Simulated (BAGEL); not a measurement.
**One shape, several levels: triplet CH3FGe**

We compute a comparison of 5 runs (UHF/STO-3G, UHF/3-21G, ROHF/6-31G*, UHF/6-31G*, ROHF/cc-pVDZ) of triplet CH3FGe. 

Program for the calculation: BAGEL 1.2.2.

1 further run of the same task is left out (set aside as unsound or not needed).

## (1) The system as given

CH3FGe has 6 atoms, charge 0, and is taken as a triplet. SMILES of the parent species: `[CH3][Ge][F]`. The coordinates come from a PBE0-D4/def2-TZVP relaxation. That shape belongs to the parent species and isn't relaxed for this state.

Bond lengths: C1–Ge2 1.981 Å, Ge2–F3 1.766 Å, C1–H4 1.092 Å, C1–H5 1.095 Å, C1–H6 1.095 Å. Angles: C1–Ge2–F3 95.0°, Ge2–C1–H4 112.8°, Ge2–C1–H5 108.9°, Ge2–C1–H6 109.0°, H4–C1–H5 109.4°, H4–C1–H6 109.5°, H5–C1–H6 107.1°.

## (2) The energy at UHF/STO-3G (density fitting with qzvpp-jkfit) (run 1)

The input, hf.json:

```json
{ "bagel": [

{
  "title": "molecule",
  "basis": "sto-3g",
  "df_basis": "qzvpp-jkfit",
  "angstrom": "true",
  "geometry": [
    { "atom": "C", "xyz": [   -0.297300,    0.450300,   -0.197800 ] },
    { "atom": "Ge", "xyz": [    1.362700,   -0.249000,    0.627600 ] },
    { "atom": "F", "xyz": [    0.852000,   -1.939400,    0.592000 ] },
    { "atom": "H", "xyz": [   -0.282700,    1.534200,   -0.326300 ] },
    { "atom": "H", "xyz": [   -1.150400,    0.170400,    0.429400 ] },
    { "atom": "H", "xyz": [   -0.442100,   -0.030400,   -1.171000 ] }
  ]
},
{
  "title": "uhf",
  "nopen": 2
},
{
  "title": "print",
  "file": "orbitals.molden",
  "orbitals": "true"
}

]}
```

On the command line:

```
BAGEL_NUM_THREADS=1 BAGEL hf.json > hf.out
```

The log of the run:

```text
* using 1 threads per process

  ===============================================================
  ===============================================================

  *** Geometry ***

  { "atom" : "C", "xyz" : [     -0.561816,      0.850944,     -0.373788 ] },
  { "atom" : "Ge", "xyz" : [      2.575130,     -0.470542,      1.185992 ] },
  { "atom" : "F", "xyz" : [      1.610047,     -3.664935,      1.118718 ] },
  { "atom" : "H", "xyz" : [     -0.534226,      2.899218,     -0.616618 ] },
  { "atom" : "H", "xyz" : [     -2.173941,      0.322009,      0.811448 ] },
  { "atom" : "H", "xyz" : [     -0.835448,     -0.057448,     -2.212869 ] },

  Number of auxiliary basis functions:      472

  Since a DF basis is specified, we compute 2- and 3-index integrals:
    o Being stored without compression. Storage requirement is 0.004 GB

  Number of basis functions:       31
  Number of electrons      :       50

    * METHOD: MOLECULE                             0.16

  *** Open-shell HF ***

  === Nuclear Repulsion ===
   181.7766031298

      * DIIS with orbital gradients will be used.

  === UHF iteration (sto-3g) ===
      0      -2188.77071689          0.02300701           0.04
      1      -2188.84053346          0.00840465           0.04
      2      -2188.85096657          0.00337252           0.04
[... 16 lines of this table left out ...]
     19      -2188.85631005          0.00000001           0.04
    * SCF iteration converged.

    * S^2 (UHF) is 2.0048

    * Permanent dipole moment:
           (   -0.497608,    -0.615760,    -0.153334) a.u.

    * METHOD: UHF                                  0.92

    * METHOD: PRINT                                0.00

  ===============================================================
```

Wall time 1.2 s (1 thread of Arm Neoverse V1, shared host).

## (3) A single-point energy at UHF/3-21G (density fitting with qzvpp-jkfit) (run 2)

The input, job.json:

```json
{ "bagel" : [

{
  "title" : "molecule",
  "basis" : "3-21g",
  "df_basis" : "qzvpp-jkfit",
  "angstrom" : true,
  "geometry" : [
    { "atom" : "C", "xyz" : [   -0.297300,    0.450300,   -0.197800 ] },
    { "atom" : "Ge", "xyz" : [    1.362700,   -0.249000,    0.627600 ] },
    { "atom" : "F", "xyz" : [    0.852000,   -1.939400,    0.592000 ] },
    { "atom" : "H", "xyz" : [   -0.282700,    1.534200,   -0.326300 ] },
    { "atom" : "H", "xyz" : [   -1.150400,    0.170400,    0.429400 ] },
    { "atom" : "H", "xyz" : [   -0.442100,   -0.030400,   -1.171000 ] }
  ]
},
{ "title" : "uhf", "charge" : 0, "nopen" : 2 },
{ "title" : "print", "file" : "orbitals.molden", "orbitals" : true }

]}
```

On the command line:

```
BAGEL_NUM_THREADS=1 BAGEL job.json > job.out
```

The log of the run:

```text
* using 1 threads per process

  ===============================================================
  ===============================================================

  *** Geometry ***

  { "atom" : "C", "xyz" : [     -0.561816,      0.850944,     -0.373788 ] },
  { "atom" : "Ge", "xyz" : [      2.575130,     -0.470542,      1.185992 ] },
  { "atom" : "F", "xyz" : [      1.610047,     -3.664935,      1.118718 ] },
  { "atom" : "H", "xyz" : [     -0.534226,      2.899218,     -0.616618 ] },
  { "atom" : "H", "xyz" : [     -2.173941,      0.322009,      0.811448 ] },
  { "atom" : "H", "xyz" : [     -0.835448,     -0.057448,     -2.212869 ] },

  Number of auxiliary basis functions:      472

  Since a DF basis is specified, we compute 2- and 3-index integrals:
    o Being stored without compression. Storage requirement is 0.008 GB

  Number of basis functions:       46
  Number of electrons      :       50

    * METHOD: MOLECULE                             0.17

  *** Open-shell HF ***

  === Nuclear Repulsion ===
   181.7766031298

      * DIIS with orbital gradients will be used.

  === UHF iteration (3-21g) ===
      0      -2203.48077344          0.04873984           0.06
      1      -2203.57170385          0.03041846           0.06
      2      -2203.59783983          0.01840515           0.06
[... 17 lines of this table left out ...]
     20      -2203.61209466          0.00000001           0.06
    * SCF iteration converged.

    * S^2 (UHF) is 2.0075

    * Permanent dipole moment:
           (   -0.229192,    -1.165269,     0.029112) a.u.

    * METHOD: UHF                                  1.44

    * METHOD: PRINT                                0.01

  ===============================================================
```

Run time: 1.7 s. Hardware: 1 thread of Arm Neoverse V1, shared host.

Runs 3 to 4 aren't shown in full; the table further down has their settings and results.

## (4) A single-point energy at ROHF/cc-pVDZ (density fitting with qzvpp-jkfit) (run 5)

The input, input.json:

```json
{ "bagel" : [

{
  "title" : "molecule",
  "basis" : "cc-pvdz.json",
  "df_basis" : "qzvpp-jkfit",
  "angstrom" : true,
  "geometry" : [
    { "atom" : "C", "xyz" : [      -0.297300,       0.450300,      -0.197800 ] },
    { "atom" : "Ge", "xyz" : [       1.362700,      -0.249000,       0.627600 ] },
    { "atom" : "F", "xyz" : [       0.852000,      -1.939400,       0.592000 ] },
    { "atom" : "H", "xyz" : [      -0.282700,       1.534200,      -0.326300 ] },
    { "atom" : "H", "xyz" : [      -1.150400,       0.170400,       0.429400 ] },
    { "atom" : "H", "xyz" : [      -0.442100,      -0.030400,      -1.171000 ] }
  ]
},

{ "title" : "rohf", "charge" : 0, "nopen" : 2 },

{ "title" : "print", "file" : "orbitals.molden", "orbitals" : true }

]}
```

The basis set cc-pVDZ is read from a file made from the Basis Set Exchange's data (not shown).

On the command line:

```
BAGEL_NUM_THREADS=1 BAGEL input.json > input.out
```

The log of the run:

```text
* using 1 threads per process

  ===============================================================
  ===============================================================

  *** Geometry ***

  { "atom" : "C", "xyz" : [     -0.561816,      0.850944,     -0.373788 ] },
  { "atom" : "Ge", "xyz" : [      2.575130,     -0.470542,      1.185992 ] },
  { "atom" : "F", "xyz" : [      1.610047,     -3.664935,      1.118718 ] },
  { "atom" : "H", "xyz" : [     -0.534226,      2.899218,     -0.616618 ] },
  { "atom" : "H", "xyz" : [     -2.173941,      0.322009,      0.811448 ] },
  { "atom" : "H", "xyz" : [     -0.835448,     -0.057448,     -2.212869 ] },

  Number of auxiliary basis functions:      472

  Since a DF basis is specified, we compute 2- and 3-index integrals:
    o Being stored without compression. Storage requirement is 0.019 GB

  Number of basis functions:       70
  Number of electrons      :       50

    * METHOD: MOLECULE                             0.21

  *** Open-shell HF ***

  === Nuclear Repulsion ===
   181.7766031298

      * DIIS with orbital gradients will be used.

  === ROHF iteration (cc-pvdz.json) ===
      0      -2214.14430414          0.03326181           0.10
      1      -2214.26749574          0.02273756           0.10
      2      -2214.31429499          0.01361063           0.10
[... 12 lines of this table left out ...]
     15      -2214.34941883          0.00000001           0.10
    * SCF iteration converged.

    * S^2 (ROHF) is 2.0000

    * Permanent dipole moment:
           (   -0.095071,    -1.153723,     0.088069) a.u.

    * METHOD: ROHF                                 1.82

    * METHOD: PRINT                                0.01

  ===============================================================
```

Run time: 2.2 s. Hardware: 1 thread of Arm Neoverse V1, shared host; peak memory 0.1 GiB.

## (5) Overview of the runs

```csv
run,level,energy (Eh),dipole moment (D),⟨S²⟩,wall time
1,UHF/STO-3G (density fitting with qzvpp-jkfit),-2188.856310,2.05,2.005,1.2 s
2,UHF/3-21G (density fitting with qzvpp-jkfit),-2203.612095,3.02,2.007,1.7 s
3,"ROHF/6-31G* (density fitting with qzvpp-jkfit, spherical functions)",-2214.082435,2.85,2.000,2.3 s
4,"UHF/6-31G* (density fitting with qzvpp-jkfit, spherical functions)",-2214.085933,2.85,2.012,2.6 s
5,ROHF/cc-pVDZ (density fitting with qzvpp-jkfit),-2214.349419,2.95,2.000,2.2 s
```

## (6) Results

| quantity | value |
| --- | --- |
| run 5: total energy | -2214.34942 Eh |
| run 5: dipole moment | 2.95 D |
| run 5: ⟨S²⟩ | 2.000 |

**Reading.** The dipole moment (its size) runs from 2.05 D (UHF/STO-3G) to 3.02 D (UHF/3-21G). In run 1 the basis is minimal, so the values are rough. All runs together took 10 s, the longest 2.6 s.
